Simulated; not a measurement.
# A free layer of PdS2

This session takes PdS2 and sets out to relax the free sheet, then repeat the electronic structure at other levels of theory.

Computed with an electronic-structure code (DFT PBE+D3(BJ), scalar-relativistic, plane waves, PAW, unless a step's input says otherwise).

### 1 The system as given

The structure is trigonal, space group P-3m1 (No. 164). The conventional cell has a = 3.319 Å, b = 3.319 Å, c = 32.000 Å, α = 90.00°, β = 90.00°, γ = 120.00°. Pd (site symmetry -3m) is surrounded by 6 S at 2.38 Å. S (site symmetry 3m) has 3 Pd at 2.38 Å as nearest neighbours.

As a file:

```cif
data_structure
_symmetry_space_group_name_H-M 'P 1'
_symmetry_Int_Tables_number 1
_cell_length_a 3.3192
_cell_length_b 3.3192
_cell_length_c 32.0000
_cell_angle_alpha 90.000
_cell_angle_beta 90.000
_cell_angle_gamma 120.000
_cell_volume 305.31
loop_
_atom_site_label
_atom_site_type_symbol
_atom_site_fract_x
_atom_site_fract_y
_atom_site_fract_z
_atom_site_occupancy
Pd1 Pd 0.00000 0.00000 0.50000 1
S1 S 0.33333 0.66667 0.54399 1
S2 S 0.66667 0.33333 0.45601 1
```

### 2 A first look at the start

The sheet is isolated along c: the input cuts the Coulomb interaction between periodic copies.

The input, input.yaml:

```yaml
crystal:
  lattice:
    - [3.31915344, 0.0, 0.0]
    - [-1.65957672, 2.8744711981, 0.0]
    - [0.0, 0.0, 32.0]
  atoms:
    - { symbol: Pd, position: [0.0, 0.0, 0.5] }
    - { symbol: S, position: [0.3333333333, 0.6666666667, 0.543987136] }
    - { symbol: S, position: [0.6666666667, 0.3333333333, 0.456012864] }
  periodic: [true, true, false]
basis:
  ecutwfc: 420
kpoints:
  mp_grid: { grid: [6, 6, 1] }
hamiltonian:
  xc: pbe
  dispersion: d3bj
scf:
  occupations: { method: gaussian, width: 0.1 }
output:
  forces: true
  stress: true
  eigenvalues: true
```

The log of the run, cut to the lines that bear on the results:

```text
Warning: RAYON_NUM_THREADS=1 ignored (pool sized by the plan → 1); use --threads N
[...]
Pseudopotentials: kind: paw
Pseudopotential: Pd, paw, valence charge 18, recommended cutoff 420 eV (normal), Pd.paw
Pseudopotential: S, paw, valence charge 6, recommended cutoff 420 eV (normal), S.paw
Functional definition: PBE
[...]
Crystal: 3 atoms, lattice volume = 305.306 Å³
Basis set: ecut = 420 eV, 6071 PW (Γ), exchange–correlation on 48×48×432 points (8 copies of the dense FFT grid, shifted against one another)
Bands: 19, of which v1, the nominal top of the filled ones, is band 15 counted from 1 (14 counted from 0)
Symmetry: 12 space group operations
Space group: P-3m1 (ITA 164), of the structure as read, at distance tolerance 6.7e-5 Å
k-points: 7 of 36
[...]
SCF iter   1: F=—  HF=-8778.094188 eV  |F-HF|=—  |Δ(HF+E_count)|=         —  Δρ=1.92e-3  dr2=7.63e-3  ethr=1.77e-3  ⟨swp⟩=13.4  Hψ=1219  notcnv=0
[...]
SCF iter   7: F=-8778.094780 eV  HF=-8778.094780 eV  |F-HF|=1.41e-9  |Δ(HF+E_count)|=   1.84e-7  Δρ=2.27e-6  dr2=1.02e-8  ethr=3.33e-10  ⟨swp⟩=11.7  Hψ=1056  notcnv=0
[...]
SCF converged after 7 iterations
Free energy (F): -8778.094780 eV
[...]
E sigma→0 (E₀):  -8778.094780 eV
Fermi energy:    -5.308554 eV
[...]
--- Forces (eV/Å), atoms counted from 1 ---
  atom   1  Pd     0.00000000     0.00000000     0.00000000
  atom   2  S     -0.00000000    -0.00000000    -0.35513449
  atom   3  S      0.00000000     0.00000000     0.35513449
[...]
--- 2D stress c σ (N/m, compression-positive) ---
        4.091655      -0.000000       0.000000
       -0.000000       4.091655       0.000000
        0.000000       0.000000       0.000000
  P = ½ c Tr σ = 4.0917 N/m
--- Band table (eV; the first three rows and the last of 7) ---
  k-point 0: bands = ["-91.3562", "-57.1162", "-57.0055", "-57.0055", "-19.9487", "-18.5349", "-11.6938", "-11.0875", "-11.0875", "-9.2828", "-9.2828", "-7.7769", "-7.4233", "-5.7348", "-5.7348", "-3.4941", "-3.4941", "-0.6616", "-0.3964"]
[...]
```

Wall time 3.7 s (1 thread of an x86-64 CPU, shared host); peak memory 0.5 GiB.

This gives gap on the mesh 0.87 eV; ionisation potential 5.73 eV; electron affinity 4.86 eV.

Largest force 0.36 eV/Å, gap on this mesh 0.87 eV. The next run takes a mesh of 9×9×1.

### 3 The relaxation

input.yaml, as its differences from that of step 2:

```diff
@@ -13,3 +13,3 @@
 kpoints:
-  mp_grid: { grid: [6, 6, 1] }
+  mp_grid: { grid: [9, 9, 1] }
 hamiltonian:
@@ -18,3 +18,3 @@
 scf:
-  occupations: { method: gaussian, width: 0.1 }
+  occupations: { method: gaussian, width: 0.02 }
 output:
@@ -23 +23,6 @@
   eigenvalues: true
+relax:
+  adjacent_minimum: "off"
+  f_tol: 0.005
+  max_steps: 80
+  cell: { stress_2d_tol: 0.02 }
```

The log of the run:

```text
Warning: RAYON_NUM_THREADS=1 ignored (pool sized by the plan → 1); use --threads N
Engine: dft, x86_64-unknown-linux-gnu
[... 4 set-up lines as earlier in the session ...]
  parameter kappa = 0.804
  parameter beta = 0.06672455060314922
  exchange = pbe_x(kappa = kappa, mu = beta*pi^2/3)
  correlation = pbe_c(beta = beta)
Crystal: 3 atoms, lattice volume = 305.306 Å³
Basis set: ecut = 420 eV, 6071 PW (Γ), exchange–correlation on 48×48×432 points (8 copies of the dense FFT grid, shifted against one another)
Bands: 19, of which v1, the nominal top of the filled ones, is band 15 counted from 1 (14 counted from 0)
[... 2 set-up lines as earlier in the session ...]
k-points: 12 of 81
Non-local potential: Pd, projectors of the file, l = 0: 2, l = 1: 2, l = 2: 2, l = 3: 1
Non-local potential: S, projectors of the file, l = 0: 2, l = 1: 2, l = 2: 2
PAW form: soft (Blöchl's): semilocal exchange-correlation on the pseudo side does not see the compensation charge
PAW one-centre angular grid: Pd, 590 points (default); XC on 64 Gauss nodes
PAW one-centre angular grid: S, 110 points (default); XC on 64 Gauss nodes
Initial density: superposition of atomic densities (neutral atoms: chi_scale 0, normalization atom), corrected by the library's trained network
Initial wavefunctions: pseudopotential atomic-orbital guess
Functional: x = pbe(κ = 0.804, μ = 0.2195149727645171), c = pbe(β = 0.06672455060314922)
SCF iter   1: F=—  HF=-8778.096835 eV  |F-HF|=—  |Δ(HF+E_count)|=         —  Δρ=2.03e-3  dr2=8.28e-3  ethr=1.77e-3  ⟨swp⟩=16.2  Hψ=2292  notcnv=0
preconditioner: auto → Resta (q_TF=auto, 1.853 Å⁻¹)  ε∞=2.2  [insulator: Δε(μ)=0.584 eV  Ē_g=9.059 eV  σ=0.020 eV  W_gap=1.00  n_scr=18 (ndim 8)  ℏωp=10.0 eV  f_vac=0.790  D(μ)=0.00/eV (n_scr^D=0)  ε∞_Penn≈2.2  vacuum switching on, ρ_ref=6.0e-3 e/Å³]
SCF iter   2: F=—  HF=-8778.097721 eV  |F-HF|=—  |Δ(HF+E_count)|=   8.86e-4  Δρ=1.21e-3  dr2=5.89e-3  ethr=2.76e-5  ⟨swp⟩=4.8  Hψ=747  notcnv=0
SCF iter   3: F=—  HF=-8778.097280 eV  |F-HF|=—  |Δ(HF+E_count)|=   4.41e-4  Δρ=8.01e-4  dr2=1.68e-3  ethr=1.96e-5  ⟨swp⟩=2.9  Hψ=414  notcnv=0
SCF iter   4: F=—  HF=-8778.097280 eV  |F-HF|=—  |Δ(HF+E_count)|=   2.38e-7  Δρ=3.75e-4  dr2=4.07e-4  ethr=5.58e-6  ⟨swp⟩=2.7  Hψ=349  notcnv=0
SCF iter   5: F=—  HF=-8778.097327 eV  |F-HF|=—  |Δ(HF+E_count)|=   4.69e-5  Δρ=6.07e-5  dr2=6.02e-6  ethr=1.36e-6  ⟨swp⟩=3.6  Hψ=496  notcnv=0
SCF iter   6: F=—  HF=-8778.097231 eV  |F-HF|=—  |Δ(HF+E_count)|=   9.56e-5  Δρ=2.88e-5  dr2=2.79e-6  ethr=2.01e-8  ⟨swp⟩=3.3  Hψ=542  notcnv=0
iter 7 did not close the SCF: its close was put off until two iterations running show no level that it waits for move by more than its bar (scf_convergence_deferred on its scf_iter line)
SCF iter   7: F=-8778.097231 eV  HF=-8778.097231 eV  |F-HF|=8.61e-9  |Δ(HF+E_count)|=   4.29e-8  Δρ=2.60e-6  dr2=2.37e-8  ethr=3.33e-10  ⟨swp⟩=11.1  Hψ=1686  notcnv=0
iter 8 did not close the SCF: its close was put off until two iterations running show no level that it waits for move by more than its bar (scf_convergence_deferred on its scf_iter line)
SCF iter   8: F=-8778.097231 eV  HF=-8778.097231 eV  |F-HF|=6.71e-9  |Δ(HF+E_count)|=   4.08e-9  Δρ=1.62e-6  dr2=8.37e-9  ethr=7.91e-11  ⟨swp⟩=3.9  Hψ=945  notcnv=0
SCF iter   9: F=-8778.097231 eV  HF=-8778.097231 eV  |F-HF|=4.18e-11  |Δ(HF+E_count)|=   1.01e-9  Δρ=1.85e-7  dr2=3.56e-11  ethr=2.79e-11  ⟨swp⟩=3.8  Hψ=976  notcnv=0
SCF 1 converged in 9 iterations: F = -8778.097231 eV  dr2 = 3.56e-11
relax step   1: F+E_penalty+E_count = -8778.09723149 eV  Δ(F+E_penalty+E_count) = +0.000e0 eV  max|allowed force component| = 3.468e-1 eV/Å  Δτ_max = 0.0000 Å  P = +4.089 N/m  Ω = 305.306 Å³  fix = [c, alpha, beta]  reactions: c +0.000 N/m  (9 SCF iters, dr2 threshold 1.00e-7 eV, accepted)
Crystal: 3 atoms, lattice volume = 332.262 Å³
Basis set: ecut = 420 eV, 6485 PW (Γ), exchange–correlation on 48×48×432 points (8 copies of the dense FFT grid, shifted against one another)
Initial density: handed on by an earlier stage of this run
Initial wavefunctions: those handed on with the density
iter 1 solved again at ethr=5.39e-4 eV; its pass at ethr=3.10e-3 eV (dr2=1.62e-1 eV) is discarded
SCF iter   1: F=—  HF=-8778.303803 eV  |F-HF|=—  |Δ(HF+E_count)|=         —  Δρ=6.41e-3  dr2=1.63e-1  ethr=5.39e-4  ⟨swp⟩=1.8  Hψ=2117  notcnv=0
preconditioner: auto → Resta (q_TF=auto, 1.827 Å⁻¹)  ε∞=2.1  [insulator: Δε(μ)=1.025 eV  Ē_g=9.121 eV  σ=0.020 eV  W_gap=1.00  n_scr=18 (ndim 8)  ℏωp=9.6 eV  f_vac=0.801  D(μ)=0.00/eV (n_scr^D=0)  ε∞_Penn≈2.1  vacuum switching on, ρ_ref=6.0e-3 e/Å³]
SCF iter   2: F=—  HF=-8778.307042 eV  |F-HF|=—  |Δ(HF+E_count)|=   3.24e-3  Δρ=6.58e-3  dr2=1.83e-1  ethr=5.39e-4  ⟨swp⟩=3.3  Hψ=447  notcnv=0
SCF iter   3: F=—  HF=-8778.278550 eV  |F-HF|=—  |Δ(HF+E_count)|=   2.85e-2  Δρ=2.09e-3  dr2=6.77e-3  ethr=5.39e-4  ⟨swp⟩=2.8  Hψ=484  notcnv=0
SCF iter   4: F=—  HF=-8778.278030 eV  |F-HF|=—  |Δ(HF+E_count)|=   5.20e-4  Δρ=2.90e-4  dr2=1.77e-4  ethr=2.26e-5  ⟨swp⟩=3.2  Hψ=557  notcnv=0
SCF iter   5: F=—  HF=-8778.277939 eV  |F-HF|=—  |Δ(HF+E_count)|=   9.13e-5  Δρ=1.56e-4  dr2=7.13e-5  ethr=5.89e-7  ⟨swp⟩=3.1  Hψ=526  notcnv=0
SCF iter   6: F=—  HF=-8778.277927 eV  |F-HF|=—  |Δ(HF+E_count)|=   1.19e-5  Δρ=8.45e-5  dr2=1.72e-5  ethr=2.38e-7  ⟨swp⟩=2.4  Hψ=372  notcnv=0
SCF iter   7: F=—  HF=-8778.277923 eV  |F-HF|=—  |Δ(HF+E_count)|=   4.12e-6  Δρ=2.46e-5  dr2=1.44e-6  ethr=5.74e-8  ⟨swp⟩=2.9  Hψ=491  notcnv=0
SCF iter   8: F=-8778.277922 eV  HF=-8778.277922 eV  |F-HF|=5.76e-8  |Δ(HF+E_count)|=   4.66e-7  Δρ=5.60e-6  dr2=5.82e-8  ethr=1.00e-9  ⟨swp⟩=11.6  Hψ=1486  notcnv=0
SCF 2 converged in 8 iterations: F = -8778.277922 eV  dr2 = 5.82e-8
relax step   2: F+E_penalty+E_count = -8778.27792202 eV  Δ(F+E_penalty+E_count) = -1.807e-1 eV  max|allowed force component| = 7.450e-2 eV/Å  Δτ_max = 0.1140 Å  P = +1.019 N/m  Ω = 332.262 Å³  energy of the carried Pulay correction = -7.976e-4 eV  fix = [c, alpha, beta]  reactions: c +0.000 N/m  (8 SCF iters, dr2 threshold 3.00e-7 eV, accepted)
Crystal: 3 atoms, lattice volume = 341.518 Å³
Basis set: ecut = 420 eV, 6653 PW (Γ), exchange–correlation on 48×48×432 points (8 copies of the dense FFT grid, shifted against one another)
iter 1 solved again at ethr=6.57e-5 eV; its pass at ethr=3.10e-3 eV (dr2=1.97e-2 eV) is discarded
SCF iter   1: F=—  HF=-8778.292602 eV  |F-HF|=—  |Δ(HF+E_count)|=         —  Δρ=2.23e-3  dr2=2.00e-2  ethr=6.57e-5  ⟨swp⟩=3.3  Hψ=1893  notcnv=0
preconditioner: auto → Resta (q_TF=auto, 1.819 Å⁻¹)  ε∞=2.1  [insulator: Δε(μ)=1.182 eV  Ē_g=9.058 eV  σ=0.020 eV  W_gap=1.00  n_scr=18 (ndim 8)  ℏωp=9.4 eV  f_vac=0.802  D(μ)=0.00/eV (n_scr^D=0)  ε∞_Penn≈2.1  vacuum switching on, ρ_ref=6.0e-3 e/Å³]
SCF iter   2: F=—  HF=-8778.293356 eV  |F-HF|=—  |Δ(HF+E_count)|=   7.54e-4  Δρ=2.35e-3  dr2=2.43e-2  ethr=6.57e-5  ⟨swp⟩=3.5  Hψ=413  notcnv=0
SCF iter   3: F=—  HF=-8778.289495 eV  |F-HF|=—  |Δ(HF+E_count)|=   3.86e-3  Δρ=6.99e-4  dr2=6.96e-4  ethr=6.57e-5  ⟨swp⟩=3.6  Hψ=493  notcnv=0
SCF iter   4: F=—  HF=-8778.289466 eV  |F-HF|=—  |Δ(HF+E_count)|=   2.85e-5  Δρ=1.09e-4  dr2=2.10e-5  ethr=2.32e-6  ⟨swp⟩=2.8  Hψ=498  notcnv=0
SCF iter   5: F=—  HF=-8778.289351 eV  |F-HF|=—  |Δ(HF+E_count)|=   1.15e-4  Δρ=3.88e-5  dr2=4.02e-6  ethr=7.00e-8  ⟨swp⟩=3.0  Hψ=513  notcnv=0
SCF iter   6: F=—  HF=-8778.289351 eV  |F-HF|=—  |Δ(HF+E_count)|=   3.09e-7  Δρ=1.43e-5  dr2=6.23e-7  ethr=1.34e-8  ⟨swp⟩=3.2  Hψ=455  notcnv=0
SCF iter   7: F=-8778.289351 eV  HF=-8778.289351 eV  |F-HF|=3.41e-9  |Δ(HF+E_count)|=   3.69e-8  Δρ=2.83e-6  dr2=2.14e-8  ethr=1.00e-9  ⟨swp⟩=10.2  Hψ=1311  notcnv=0
SCF 3 converged in 7 iterations: F = -8778.289351 eV  dr2 = 2.14e-8
relax step   3: F+E_penalty+E_count = -8778.28935061 eV  Δ(F+E_penalty+E_count) = -1.143e-2 eV  max|allowed force component| = 1.234e-2 eV/Å  Δτ_max = 0.0361 Å  P = +0.036 N/m  Ω = 341.518 Å³  energy of the carried Pulay correction = -1.056e-3 eV  fix = [c, alpha, beta]  reactions: c +0.000 N/m  (7 SCF iters, dr2 threshold 3.00e-7 eV, accepted)
[... 9 lines left out ...]
relax step   4: F+E_penalty+E_count = -8778.28933115 eV  Δ(F+E_penalty+E_count) = +1.947e-5 eV  max|allowed force component| = 1.775e-2 eV/Å  Δτ_max = 0.0025 Å  P = -0.070 N/m  Ω = 341.620 Å³  energy of the carried Pulay correction = -1.059e-3 eV  fix = [c, alpha, beta]  (5 SCF iters, dr2 threshold 9.52e-9 eV, rejected (line search))
[... 12 lines left out ...]
relax step   5: F+E_penalty+E_count = -8778.28936500 eV  Δ(F+E_penalty+E_count) = -1.439e-5 eV  max|allowed force component| = 1.138e-5 eV/Å  Δτ_max = 0.0012 Å  P = -0.000 N/m  Ω = 341.505 Å³  energy of the carried Pulay correction = -1.056e-3 eV  fix = [c, alpha, beta]  reactions: c -0.000 N/m  (8 SCF iters, accepted)
[... 12 lines left out ...]
relax step   6: F+E_penalty+E_count = -8778.29091128 eV  Δ(F+E_penalty+E_count) = -1.546e-3 eV  max|allowed force component| = 7.374e-4 eV/Å  Δτ_max = 0.0000 Å  P = +0.029 N/m  Ω = 341.505 Å³  fix = [c, alpha, beta]  reactions: c +0.000 N/m  stress off target by 2.85e-2 N/m on what of the cell is left free  SCF on the basis re-selected at this cell (its energy is not comparable with the rows above)  (8 SCF iters)
[... 10 lines left out ...]
relax step   7: F+E_penalty+E_count = -8778.29091186 eV  Δ(F+E_penalty+E_count) = -5.818e-7 eV  max|allowed force component| = 2.291e-5 eV/Å  Δτ_max = 0.0008 Å  P = +0.001 N/m  Ω = 341.737 Å³  energy of the carried Pulay correction = -6.676e-6 eV  fix = [c, alpha, beta]  reactions: c +0.000 N/m  (5 SCF iters, dr2 threshold 1.24e-9 eV, accepted)
iter 1 solved again at ethr=1.41e-6 eV; its pass at ethr=3.10e-3 eV (dr2=4.24e-4 eV) is discarded
SCF iter   1: F=—  HF=-8778.290882 eV  |F-HF|=—  |Δ(HF+E_count)|=         —  Δρ=5.28e-6  dr2=1.16e-8  ethr=1.41e-6  ⟨swp⟩=4.5  Hψ=2973  notcnv=0
eigensolver tolerance schedule: the retry pair's looser diagonalisation over-reported the residual by 36405.90 of it (diagonalisation noise at an unbounded share of the residual, at the tolerance the schedule requests for it); recorded, not acted on — ethr = c·dr2/N_el stays at c = 1.0e-1
preconditioner: auto → Resta (q_TF=auto, 1.819 Å⁻¹)  ε∞=2.1  [insulator: Δε(μ)=1.221 eV  Ē_g=9.035 eV  σ=0.020 eV  W_gap=1.00  n_scr=18 (ndim 8)  ℏωp=9.4 eV  f_vac=0.802  D(μ)=0.00/eV (n_scr^D=0)  ε∞_Penn≈2.1  vacuum switching on, ρ_ref=5.9e-3 e/Å³]
SCF iter   2: F=—  HF=-8778.290894 eV  |F-HF|=—  |Δ(HF+E_count)|=   1.28e-5  Δρ=3.37e-6  dr2=3.07e-8  ethr=3.88e-11  ⟨swp⟩=6.5  Hψ=1041  notcnv=0
SCF iter   3: F=—  HF=-8778.290901 eV  |F-HF|=—  |Δ(HF+E_count)|=   6.07e-6  Δρ=2.06e-6  dr2=1.44e-9  ethr=3.88e-11  ⟨swp⟩=2.4  Hψ=362  notcnv=0
SCF iter   4: F=—  HF=-8778.290912 eV  |F-HF|=—  |Δ(HF+E_count)|=   1.15e-5  Δρ=8.58e-7  dr2=2.23e-10  ethr=4.78e-12  ⟨swp⟩=4.0  Hψ=518  notcnv=0
SCF iter   5: F=—  HF=-8778.290916 eV  |F-HF|=—  |Δ(HF+E_count)|=   4.22e-6  Δρ=1.20e-7  dr2=8.82e-12  ethr=1.00e-12  ⟨swp⟩=3.3  Hψ=410  notcnv=0
SCF iter   6: F=-8778.290917 eV  HF=-8778.290917 eV  |F-HF|=1.01e-8  |Δ(HF+E_count)|=   2.80e-7  Δρ=1.30e-8  dr2=3.12e-13  ethr=1.00e-12  ⟨swp⟩=15.1  Hψ=1738  notcnv=0
SCF 8 converged in 6 iterations: F = -8778.290917 eV  dr2 = 3.12e-13
relax step   8: F+E_penalty+E_count = -8778.29091653 eV  Δ(F+E_penalty+E_count) = -4.666e-6 eV  max|allowed force component| = 1.913e-5 eV/Å  Δτ_max = 0.0000 Å  P = +0.001 N/m  Ω = 341.737 Å³  fix = [c, alpha, beta]  reactions: c +0.000 N/m  stress off target by 1.05e-3 N/m on what of the cell is left free  SCF on the basis re-selected at this cell (its energy is not comparable with the rows above)  (6 SCF iters)
basis re-selected at this cell: Δ(F+E_penalty+E_count) = -4.666e-6 eV, ΔP = -0.000 N/m vs the last step (what re-selecting the basis moved, of the pressure what is left beyond the Pulay correction that the steps carried, after the strain that the cell walked since its last selection, with what the two solves' SCF thresholds leave and, on support functions, any second-order correction that the steps lacked; it is no measure of the basis error at this ecutwfc). This SCF's stress stands 1.05e-3 N/m from its target on what of the cell is left free (relax.cell.stress_2d_tol is 2.00e-2 N/m) and its largest allowed force component is 1.91e-5 eV/Å (relax.f_tol is 5.00e-3 eV/Å): within both
SCF converged after 6 iterations
Free energy (F): -8778.290917 eV
Harris-Foulkes:  -8778.290917 eV  (|F-HF|=1.01e-8)
Internal energy: -8778.290917 eV  (E = F + TS)
E sigma→0 (E₀):  -8778.290917 eV
Fermi energy:    -5.677157 eV
--- Per-component energies (eV) ---
  E_band       = -764.959575
  E_kinetic    = 723.078913
  E_local      = -55555.153348  (includes V_loc(G=0)·N_el)
  E_nonlocal   = 272.183801
  E_hartree    = 27258.229761
  E_xc         = -361.915444
  E_vxc        = -385.220528  (∫ρ·V_xc dr)
  E_paw        = -4948.823358  (= ΣΔE_a)
  E_vpaw       = -336.308191  (= ΣTr[D̂ρ^β])
  E_aug_tail   = 0.000213  (compensation charges beyond the density's cutoff)
  E_ewald      = 23834.897350
  E_disp       = -0.788804  (pairwise vdW)
  E_smearing   = -0.000000  (= −TS)
  E_closure    = -0.000000  (closes the sum)
  Σ components = -8778.290917   (vs F -8778.290917, Δ=0.00e0)
--- Forces (eV/Å), atoms counted from 1 ---
  atom   1  Pd     0.00000000     0.00000000     0.00000000
  atom   2  S     -0.00000000    -0.00000000     0.00001913
  atom   3  S      0.00000000     0.00000000    -0.00001913
  max |Σ_I F_I| component: 1.05e-30 eV/Å
--- 2D stress c σ (N/m, compression-positive) ---
        0.001050       0.000000       0.000000
       -0.000000       0.001050      -0.000000
        0.000000      -0.000000       0.000000
  P = ½ c Tr σ = 0.0010 N/m
--- Band table (eV; the first three rows and the last of 12) ---
  k-point 0: bands = ["-91.3885", "-57.0937", "-57.0937", "-57.0342", "-19.8690", "-18.0733", "-11.4682", "-11.4682", "-11.3133", "-9.3206", "-9.3206", "-7.3054", "-6.9327", "-6.2876", "-6.2876", "-3.7104", "-3.7104", "-0.6940", "-0.4360"]
  k-point 1: bands = ["-91.3884", "-57.0961", "-57.0943", "-57.0338", "-19.7324", "-18.0790", "-11.4828", "-11.3899", "-11.1764", "-9.4804", "-9.3938", "-7.5917", "-6.7270", "-6.4429", "-6.3063", "-4.3174", "-3.8580", "-0.4242", "-0.2319"]
  k-point 2: bands = ["-91.3881", "-57.1022", "-57.0958", "-57.0330", "-19.3558", "-18.0979", "-11.4599", "-11.2089", "-10.8029", "-10.0210", "-9.4832", "-8.1106", "-6.8097", "-6.5429", "-6.5205", "-5.0664", "-4.0396", "0.1374", "0.3089"]
  k-point 11: bands = ["-91.3874", "-57.1083", "-57.1083", "-57.0310", "-18.1751", "-18.1751", "-11.2176", "-11.2176", "-10.6950", "-9.7897", "-9.7897", "-8.9101", "-8.4606", "-7.3613", "-7.3613", "-4.7422", "-4.7422", "1.4160", "2.6513"]
--- Relaxed structure (6 steps of the walk, 5 accepted, 2 SCFs on fresh bases) ---
  F+E_penalty+E_count = -8778.29091653 eV   max|allowed force component| = 1.913e-5 eV/Å   (the final SCF, on the basis selected at the relaxed cell)
  cell:  # Å, volume = 341.7371 Å³
    - [3.5116056607147916, 0.0, -7.457950564913424e-100]
    - [-1.7558028303573958, 3.041139710252248, 8.320518126855292e-100]
    - [-7.190219506006557e-99, 5.111526986873679e-99, 32.0]
  atoms:
    - { symbol: Pd, position: [-3.2446643848350663e-34, 2.0934964222620815e-34, 0.5] }
    - { symbol: S, position: [0.3333333333333333, 0.6666666666666666, 0.5393065446112247] }
    - { symbol: S, position: [0.6666666666666666, 0.3333333333333333, 0.4606934553887754] }
```

Wall time 50 s (1 thread of an x86-64 CPU, shared host); peak memory 0.56 GiB.

The steps of the relaxation:

| step | energy from step 1 (eV/cell) | largest force component (eV/Å) |
| --- | --- | --- |
| 1 | 0.0000 | 0.3468 |
| 2 | -0.1807 | 0.0745 |
| 3 | -0.1921 | 0.0123 |
| 4 | -0.1921 | 0.0177 |
| 5 | -0.1921 | 0.0000 |
| 6 | -0.1937 | 0.0007 |
| 7 | -0.1937 | 0.0000 |
| 8 | -0.1937 | 0.0000 |

Step 1 is the start. Steps 6, 8 each repeat the geometry before them on a plane-wave basis chosen anew, so the energy can jump there without any move.

|  | before | after | change |
| --- | --- | --- | --- |
| a (Å) | 3.319 | 3.512 | +5.8 % |
| b (Å) | 3.319 | 3.512 | +5.8 % |
| γ (°) | 120.00 | 120.00 | +0.0 % |
| thickness between outer atoms (Å) | 2.815 | 2.516 | -10.6 % |

This gives gap on the mesh 1.22 eV; ionisation potential 6.29 eV; electron affinity 5.07 eV.

(Continued in part 2 of 2.)
